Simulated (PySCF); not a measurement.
# C3H3BrF2 (SMILES F/C=C(/Br)CF): levels of theory compared

Wanted: a comparison of 6 runs (HF/STO-3G, HF/def2-SVP, HF/def2-SVPD, B3LYP/6-31G*, B3LYP/def2-TZVP, MP2/pcseg-1) of C3H3BrF2. 

The results are computed with PySCF 2.14.0.

## 1. The structure to begin with

The species is C3H3BrF2 (9 atoms), typed as a singlet with charge 0. As SMILES, `F/C=C(/Br)CF`. Geometry: relaxed at GFN2-xTB.

Bond lengths: F1–C2 1.335 Å, C2–C3 1.326 Å, C3–Br4 1.893 Å, C3–C5 1.498 Å, C5–F6 1.372 Å, C2–H7 1.080 Å, C5–H8 1.096 Å, C5–H9 1.095 Å. Some angles: F1–C2–C3 121.5°, C2–C3–Br4 118.1°, C2–C3–C5 125.0°, Br4–C3–C5 116.8°, C3–C5–F6 110.6°, F1–C2–H7 113.0°, C3–C2–H7 125.5°, C3–C5–H8 111.1°, C3–C5–H9 110.4°, F6–C5–H8 106.8°.

## 2. Energy and gradient at HF/STO-3G (run 1)

Input file run.py:

```python
from pyscf import gto, scf

molecule = gto.Mole()
molecule.atom = '''
F   -0.865060  -1.680240   0.928390
C   -0.096430  -1.389960  -0.123880
C    0.229420  -0.138940  -0.420420
Br   1.309420   0.165030  -1.944530
C   -0.180410   1.066310   0.369510
F    0.893130   1.590290   1.043590
H    0.198910  -2.264140  -0.684970
H   -0.558520   1.858230  -0.287290
H   -0.930470   0.793410   1.119590
'''
molecule.max_memory = 1860
molecule.verbose = 4
molecule.basis = 'sto-3g'
molecule.build()

mf = scf.RHF(molecule)
mf.conv_tol = 1e-10
mf.kernel()
if not mf.converged:
    mf = mf.newton().run(mf.mo_coeff, mf.mo_occ)

e_tot = mf.e_tot
print('E = %.10f Eh' % e_tot)
grad = mf.nuc_grad_method().kernel()
dip = mf.dip_moment()
pop, q = mf.mulliken_pop()
```

Run with:

```
$ OMP_NUM_THREADS=1 python run.py
```

The log of the run:

```text
PySCF version 2.14.0

[... 65 lines left out ...]
converged SCF energy = -2854.6537960632
[... 12 lines left out ...]
Dipole moment(X, Y, Z, Debye): -1.16853, -0.69618, -0.15140
[... 56 lines left out ...]
charge of    8H =      0.07707
```

Wall time 8.7 s (1 thread of Intel Xeon at 2.50GHz (Skylake/Cascade Lake), shared host); peak memory 0.12 GiB.

## 3. Energy and forces at HF/def2-SVP (run 2)

Input file job.py:

```python
# F/C=C(/Br)CF
import pyscf.grad
from pyscf import gto, scf

mol = gto.Mole()
mol.atom = [
    ('F', (-0.865060, -1.680240, 0.928390)),
    ('C', (-0.096430, -1.389960, -0.123880)),
    ('C', (0.229420, -0.138940, -0.420420)),
    ('Br', (1.309420, 0.165030, -1.944530)),
    ('C', (-0.180410, 1.066310, 0.369510)),
    ('F', (0.893130, 1.590290, 1.043590)),
    ('H', (0.198910, -2.264140, -0.684970)),
    ('H', (-0.558520, 1.858230, -0.287290)),
    ('H', (-0.930470, 0.793410, 1.119590)),
]
mol.max_memory = 1860
mol.basis = 'def2-svp'
mol.spin = 0
mol.verbose = 4
mol.build()

hf = scf.RHF(mol)
hf.conv_tol = 1e-10
hf.kernel()
if not hf.converged:
    hf = hf.newton().run(hf.mo_coeff, hf.mo_occ)

etot = hf.e_tot
print(f'total energy: {etot:.8f} hartree')
grad = hf.Gradients().kernel()
hf.analyze()
```

Run with:

```
$ OMP_NUM_THREADS=1 python job.py
```

The log of the run:

```text
PySCF version 2.14.0

[... 95 lines left out ...]
MO #7   energy= -26.276294034125   occ= 2
[... 21 lines left out ...]
MO #29  energy= -0.71131110656726  occ= 2
[... 21 lines left out ...]
MO #51  energy= 0.646613038447051  occ= 0
[... 21 lines left out ...]
MO #73  energy= 1.46312205723296   occ= 0
[... 21 lines left out ...]
MO #95  energy= 2.59493146744296   occ= 0
[... 21 lines left out ...]
MO #117 energy= 4.29827834853347   occ= 0
[... 129 lines left out ...]
Dipole moment(X, Y, Z, Debye): -1.44270, -0.97144, -1.04969
```

Wall time 45 s (1 thread of Intel Xeon at 2.50GHz (Skylake/Cascade Lake), shared host); peak memory 0.29 GiB.

## 4. Energy and forces at HF/def2-SVPD (run 3)

Input file calc.py:

```python
from pyscf import gto

mol = gto.M(
    atom=[
    ('F', (-0.865060, -1.680240, 0.928390)),
    ('C', (-0.096430, -1.389960, -0.123880)),
    ('C', (0.229420, -0.138940, -0.420420)),
    ('Br', (1.309420, 0.165030, -1.944530)),
    ('C', (-0.180410, 1.066310, 0.369510)),
    ('F', (0.893130, 1.590290, 1.043590)),
    ('H', (0.198910, -2.264140, -0.684970)),
    ('H', (-0.558520, 1.858230, -0.287290)),
    ('H', (-0.930470, 0.793410, 1.119590)),
],
    basis='def2-svpd',
    max_memory=1860,
    spin=0,
    charge=0,
    verbose=4,
)

myscf = mol.RHF()
myscf.conv_tol = 1e-10
myscf.kernel()
if not myscf.converged:
    myscf = myscf.newton().run(myscf.mo_coeff, myscf.mo_occ)

etot = myscf.e_tot
print('Final energy', etot)
grad = myscf.nuc_grad_method().kernel()
myscf.analyze()
```

Run with:

```
$ OMP_NUM_THREADS=1 python calc.py
```

The log of the run:

```text
PySCF version 2.14.0

[... 104 lines left out ...]
MO #16  energy= -3.21115604113431  occ= 2
[... 30 lines left out ...]
MO #47  energy= 0.188909104119143  occ= 0
[... 30 lines left out ...]
MO #78  energy= 0.565271528086529  occ= 0
[... 30 lines left out ...]
MO #109 energy= 1.14482090955831   occ= 0
[... 30 lines left out ...]
MO #140 energy= 2.3376926592707    occ= 0
[... 30 lines left out ...]
MO #171 energy= 4.45726030283759   occ= 0
[... 183 lines left out ...]
Dipole moment(X, Y, Z, Debye): -1.44349, -0.92705, -0.91771
```

It took 2.4 min on 1 thread of Intel Xeon at 2.50GHz (Skylake/Cascade Lake), shared host; peak memory 0.93 GiB.

Runs 4 to 5 aren't shown in full; the table further down has their settings and results.

## 5. Energy and gradient at MP2/pcseg-1 (run 6)

Input file calc.py:

```python
import pyscf.grad
from pyscf import gto, mp

mol = gto.M(
    atom='''
F       -0.865060      -1.680240       0.928390
C       -0.096430      -1.389960      -0.123880
C        0.229420      -0.138940      -0.420420
Br       1.309420       0.165030      -1.944530
C       -0.180410       1.066310       0.369510
F        0.893130       1.590290       1.043590
H        0.198910      -2.264140      -0.684970
H       -0.558520       1.858230      -0.287290
H       -0.930470       0.793410       1.119590
''',
    basis='pcseg-1',
    charge=0,
    spin=0,
    verbose=4,
    max_memory=1860,
)

myscf = mol.RHF()
myscf.conv_tol = 1e-10
myscf.kernel()
if not myscf.converged:
    myscf = myscf.newton().run(myscf.mo_coeff, myscf.mo_occ)

pt = mp.MP2(myscf, frozen=14).run()
e_final = pt.e_tot
print('Final energy', e_final)
grad = pt.Gradients().kernel()
myscf.analyze()
```

Run with:

```
$ OMP_NUM_THREADS=1 python calc.py
```

The log of the run:

```text
PySCF version 2.14.0

[... 100 lines left out ...]
MO #7   energy= -26.266946966453   occ= 2
[... 20 lines left out ...]
MO #28  energy= -0.729793110976086 occ= 2
[... 20 lines left out ...]
MO #49  energy= 0.57869202660345   occ= 0
[... 20 lines left out ...]
MO #70  energy= 1.28897109081768   occ= 0
[... 20 lines left out ...]
MO #91  energy= 2.41085012512832   occ= 0
[... 20 lines left out ...]
MO #112 energy= 3.77487359451314   occ= 0
[... 124 lines left out ...]
Dipole moment(X, Y, Z, Debye): -1.54597, -0.97788, -1.05939
```

Run time: 1.7 min. Hardware: 1 thread of Intel Xeon at 2.50GHz (Skylake/Cascade Lake), shared host; peak memory 1.3 GiB.

## 6. All runs side by side

| run | level | Cartesian functions | integration grid | frozen core orbitals | energy (Eh) | dipole moment (D) of the reference | HOMO energy (eV) | LUMO energy (eV) | wall time |
| --- | --- | --- | --- | --- | --- | --- | --- | --- | --- |
| 1 | HF/STO-3G | no | – | – | -2854.653796 | 1.37 | -7.64 | 7.47 | 8.7 s |
| 2 | HF/def2-SVP | no | – | – | -2886.033676 | 2.03 | -10.21 | 3.48 | 45 s |
| 3 | HF/def2-SVPD | no | – | – | -2886.056563 | 1.95 | -10.31 | 2.10 | 2.4 min |
| 4 | B3LYP/6-31G* (Cartesian functions) | yes | 5 | – | -2889.637702 | 1.68 | -7.04 | -0.48 | 2 min |
| 5 | B3LYP/def2-TZVP | no | 5 | – | -2890.087436 | 1.68 | -7.31 | -0.96 | 13 min |
| 6 | MP2/pcseg-1 | no | – | 14 | -2887.054665 | 2.11 | -10.29 | 3.25 | 1.7 min |

## 7. Outcome

```
                                           quantity           value
                                run 6: total energy  -2887.05466 Eh
        run 6: dipole moment (Hartree–Fock density)          2.11 D
         run 6: HOMO energy (Hartree–Fock orbitals)       -10.29 eV
         run 6: LUMO energy (Hartree–Fock orbitals)         3.25 eV
       run 6: HOMO–LUMO gap (Hartree–Fock orbitals)        13.54 eV
run 6: correlation energy (14 core orbitals frozen)      -884.3 mEh
                    run 6: largest force on an atom      1.005 eV/Å
```

Among the runs that give it from their own density at one geometry, the dipole moment runs from 1.37 D (HF/STO-3G) to 2.03 D (HF/def2-SVP). Basis or surroundings differ between these two runs. Among the runs that give it from their own density at one geometry, the HOMO–LUMO gap runs from 6.35 eV (B3LYP/def2-TZVP) to 15.11 eV (HF/STO-3G). All runs together took 20 min, the longest 13 min.
